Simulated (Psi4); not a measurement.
**SiH3Br (SMILES [SiH3]Br): MP3/def2-TZVP**

Aim: the vertical ionisation energy of SiH3Br at MP3/def2-TZVP, from 2 runs. 

Program for the calculation: Psi4 1.11.

## 1. The system as given

SiH3Br has 5 atoms, charge 0, and is taken as a singlet. SMILES: `[SiH3]Br`. Geometry: relaxed at PBE0-D4/def2-TZVP.

Bond lengths: Si1–Br2 2.219 Å, Si1–H3 1.481 Å, Si1–H4 1.481 Å, Si1–H5 1.481 Å. Angles: Br2–Si1–H3 108.4°, Br2–Si1–H4 108.4°, Br2–Si1–H5 108.4°, H3–Si1–H4 110.5°, H3–Si1–H5 110.5°, H4–Si1–H5 110.5°.

## 2. The energy at MP3/def2-TZVP

job.py reads:

```python
import psi4

psi4.set_memory('2200 MB')
psi4.set_num_threads(1)
psi4.set_output_file('run.log', False)

mol = psi4.geometry("""
0 1
Si
Br 1 2.219274
H 1 1.480573 2 108.39399
H 1 1.480568 3 110.52685 2 118.65793
H 1 1.480568 4 110.52754 3 -122.68346
symmetry c1
""")

psi4.set_options({
    'basis': 'def2-TZVP',
    'reference': 'rhf',
    'puream': True,
    'e_convergence': 1e-09,
    'd_convergence': 1e-08,
    'scf_type': 'pk',
    'num_frozen_docc': 14,
    'mp_type': 'conv',
})

E, wfn = psi4.energy('mp3', return_wfn=True)
print(f'mp3 energy: {E:.10f} Eh')
for k, v in sorted(psi4.core.scalar_variables().items()):
    print(f'{k:45s} {v:18.10f}')
```

The run is started by

```sh
$ python job.py
```

run.log:

```text
[...]
  Running in c1 symmetry.
[...]
  Nuclear repulsion =  150.830256526786201
[...]
  Multiplicity = 1
[...]
  Nalpha       = 26
  Nbeta        = 26
[...]
    Number of basis functions: 103
[...]
   @RHF iter   1: -2862.92330003391999   -1.85598e+00   1.17236e-02 DIIS/ADIIS
[...]
   @RHF iter  10: -2863.14887162859986   -4.00178e-11   8.16348e-09 DIIS
[...]
    Orbital Energies [Eh]
    ---------------------
    Doubly Occupied:
       1A   -490.015195     2A    -68.820462     3A    -65.158244
       4A    -58.513025     5A    -58.512283     6A    -58.512283
       7A     -9.831980     8A     -7.442495     9A     -7.438351
      10A     -7.438351    11A     -6.167255    12A     -4.274067
      13A     -4.273022    14A     -4.273022    15A     -3.184268
      16A     -3.182120    17A     -3.182120    18A     -3.177094
      19A     -3.177094    20A     -1.016725    21A     -0.726570
      22A     -0.519951    23A     -0.519949    24A     -0.492677
      25A     -0.419645    26A     -0.419645
[...]
  @RHF Final Energy: -2863.14887162859986
   => Energetics <=
    Nuclear Repulsion Energy =            150.8302565267862008
    One-Electron Energy =               -4286.5824730345220814
    Two-Electron Energy =                1272.6033448791363298
    Total Energy =                      -2863.1488716285998635
[...]
 Multipole Moments:
 ------------------------------------------------------------------------------------
     Multipole            Electronic (a.u.)      Nuclear  (a.u.)        Total (a.u.)
 ------------------------------------------------------------------------------------
 L = 1.  Multiply by 2.5417464519 to convert [e a0] to [Debye]
 Dipole X            :          0.0000017           -0.0000014            0.0000004
 Dipole Y            :         -0.0000116            0.0000071           -0.0000044
 Dipole Z            :         10.5796159          -11.1759563           -0.5963404
 Magnitude           :                                                    0.5963404
[...]
	SCS-MP2 Total Energy (a.u.)        : -2863.53557470293026
	SOS-MP2 Total Energy (a.u.)        : -2863.53114062344366
[...]
	SOS-PI-MP2 Total Energy (a.u.)     : -2863.56054593073941
[...]
	MP2 Total Energy (a.u.)            : -2863.54444286190346
[...]
	SCS-MP3 Total Energy (a.u.)        : -2863.54130990650174
[...]
	MP3 Total Energy (a.u.)            : -2863.56738367618982
[...]
```

It took 8.7 s on 1 thread of Intel Xeon 6975P-C (Granite Rapids), shared host; peak memory 0.86 GiB.

## 3. The doublet cation, same level

brh3si.json reads:

```json
{
 "schema_name": "qcschema_input",
 "schema_version": 1,
 "molecule": {
  "schema_name": "qcschema_molecule",
  "schema_version": 2,
  "symbols": ["Si", "Br", "H", "H", "H"],
  "geometry": [-0.27858343, 0.10601364, -0.08167396, 3.5017003, -1.33250258, 1.02659372, -2.01170795, -0.1987425, 2.09353309, -1.18211818, -1.3820512, -2.27196103, -0.02930965, 2.80730154, -0.76649181],
  "molecular_charge": 1,
  "molecular_multiplicity": 2,
  "fix_symmetry": "c1"
 },
 "driver": "energy",
 "model": {
  "method": "mp3",
  "basis": "def2-TZVP"
 },
 "keywords": {
  "reference": "uhf",
  "puream": true,
  "e_convergence": 1e-09,
  "d_convergence": 1e-08,
  "scf_type": "pk",
  "num_frozen_docc": 14,
  "maxiter": 100,
  "mp_type": "conv"
 }
}
```

The run is started by

```sh
$ psi4 --qcschema brh3si.json -n 1 --memory 2200MB
```

stdout:

```text
[...]
  Running in c1 symmetry.
[...]
  Nuclear repulsion =  150.830234156894988
[...]
  Multiplicity = 2
[...]
  Nalpha       = 26
  Nbeta        = 25
[...]
    Number of basis functions: 103
[...]
   @UHF iter   1: -2862.51765216979493   -1.45033e+00   1.13174e-02 ADIIS/DIIS
[...]
   @UHF iter  18: -2862.77731142419543   -3.18323e-12   6.45060e-09 DIIS
[...]
   @S^2 Observed:                7.607583509E-01
[...]
    Orbital Energies [Eh]
    ---------------------
    Alpha Occupied:
       1A   -490.368681     2A    -69.030150     3A    -65.509042
       4A    -58.869281     5A    -58.862194     6A    -58.861497
       7A    -10.184828     8A     -7.807470     9A     -7.787451
      10A     -7.783451    11A     -6.379777    12A     -4.486702
      13A     -4.484531    14A     -4.484352    15A     -3.541200
      16A     -3.538254    17A     -3.533480    18A     -3.521516
      19A     -3.521406    20A     -1.371692    21A     -0.953861
      22A     -0.822760    23A     -0.776949    24A     -0.764234
      25A     -0.704149    26A     -0.685986
    Alpha Virtual:
[...]
  @UHF Final Energy: -2862.77731142419543
   => Energetics <=
    Nuclear Repulsion Energy =            150.8302341568949885
    One-Electron Energy =               -4271.0099916082081108
    Two-Electron Energy =                1257.4024460271173211
    Total Energy =                      -2862.7773114241954318
  UHF NO Occupations:
  HONO-2 :   24  A 1.9991430
  HONO-1 :   25  A 1.9963051
[...]
 Multipole Moments:
 ------------------------------------------------------------------------------------
     Multipole            Electronic (a.u.)      Nuclear  (a.u.)        Total (a.u.)
 ------------------------------------------------------------------------------------
 L = 1.  Multiply by 2.5417464519 to convert [e a0] to [Debye]
 Dipole X            :          9.4979471          -10.0739417           -0.5759946
 Dipole Y            :         -3.6325961            3.8334458            0.2008497
 Dipole Z            :          2.8156359           -2.9533757           -0.1377398
 Magnitude           :                                                    0.6253660
[...]
	SCS-MP2 Total Energy (a.u.)        : -2863.12997678701549
	SOS-MP2 Total Energy (a.u.)        : -2863.12706845161983
[...]
	SOS-PI-MP2 Total Energy (a.u.)     : -2863.15397283834454
[...]
	MP2 Total Energy (a.u.)            : -2863.13579345780727
[...]
	SCS-MP3 Total Energy (a.u.)        : -2863.13673179540137
[...]
	MP3 Total Energy (a.u.)            : -2863.16281349135124
[...]
```

The result, in JSON:

```text
{
 "driver": "energy",
 "model": {
  "method": "mp3",
  "basis": "def2-TZVP"
 },
 "success": true,
 "return_result": -2863.1628134913512,
 "properties": {
  "calcinfo_nbasis": 103,
  "calcinfo_nmo": 103,
  "calcinfo_nalpha": 26,
  "calcinfo_nbeta": 25,
  "calcinfo_natom": 5,
  "nuclear_repulsion_energy": 150.830234156895,
  "return_energy": -2863.1628134913512,
  "scf_one_electron_energy": -4271.009991608208,
  "scf_two_electron_energy": 1257.4024460271173,
  "scf_dipole_moment": [-0.5759945678424856, 0.2008497057659464, -0.13773977078216326],
  "scf_total_energy": -2862.7773114241954,
  "scf_iterations": 18,
  "mp2_same_spin_correlation_energy": -0.08943816636245681,
  "mp2_opposite_spin_correlation_energy": -0.26904386724939755,
  "mp2_singles_energy": 0.0,
  "mp2_doubles_energy": -0.3584820336118543,
  "mp2_correlation_energy": -0.3584820336118355,
  "mp2_total_energy": -2863.1357934578073
 }
}
```

Wall time 17 s (1 thread of Intel Xeon 6975P-C (Granite Rapids), shared host); peak memory 0.86 GiB.

## 4. Results

Level: MP3/def2-TZVP, 14 core orbitals frozen.

| quantity | value |
| --- | --- |
| singlet SiH3Br: total energy | -2863.56738 Eh |
| singlet SiH3Br: HOMO energy (Hartree–Fock orbitals) | -11.42 eV |
| singlet SiH3Br: LUMO energy (Hartree–Fock orbitals) | 2.84 eV |
| singlet SiH3Br: HOMO–LUMO gap (Hartree–Fock orbitals) | 14.26 eV |
| singlet SiH3Br: correlation energy (14 core orbitals frozen) | -418.5 mEh |
| doublet cation: total energy | -2863.16281 Eh |
| doublet cation: HOMO energy (Hartree–Fock orbitals) (highest over α and β) | -18.41 eV |
| doublet cation: LUMO energy (Hartree–Fock orbitals) (lowest over α and β) | -8.88 eV |
| doublet cation: correlation energy (14 core orbitals frozen) | -385.5 mEh |
| doublet cation: ⟨S²⟩ of the reference determinant | 0.761 |
| vertical ionisation energy (to the doublet cation) | 11.009 eV |

What this shows: The vertical ionisation energy comes to 11.01 eV (1062 kJ/mol).
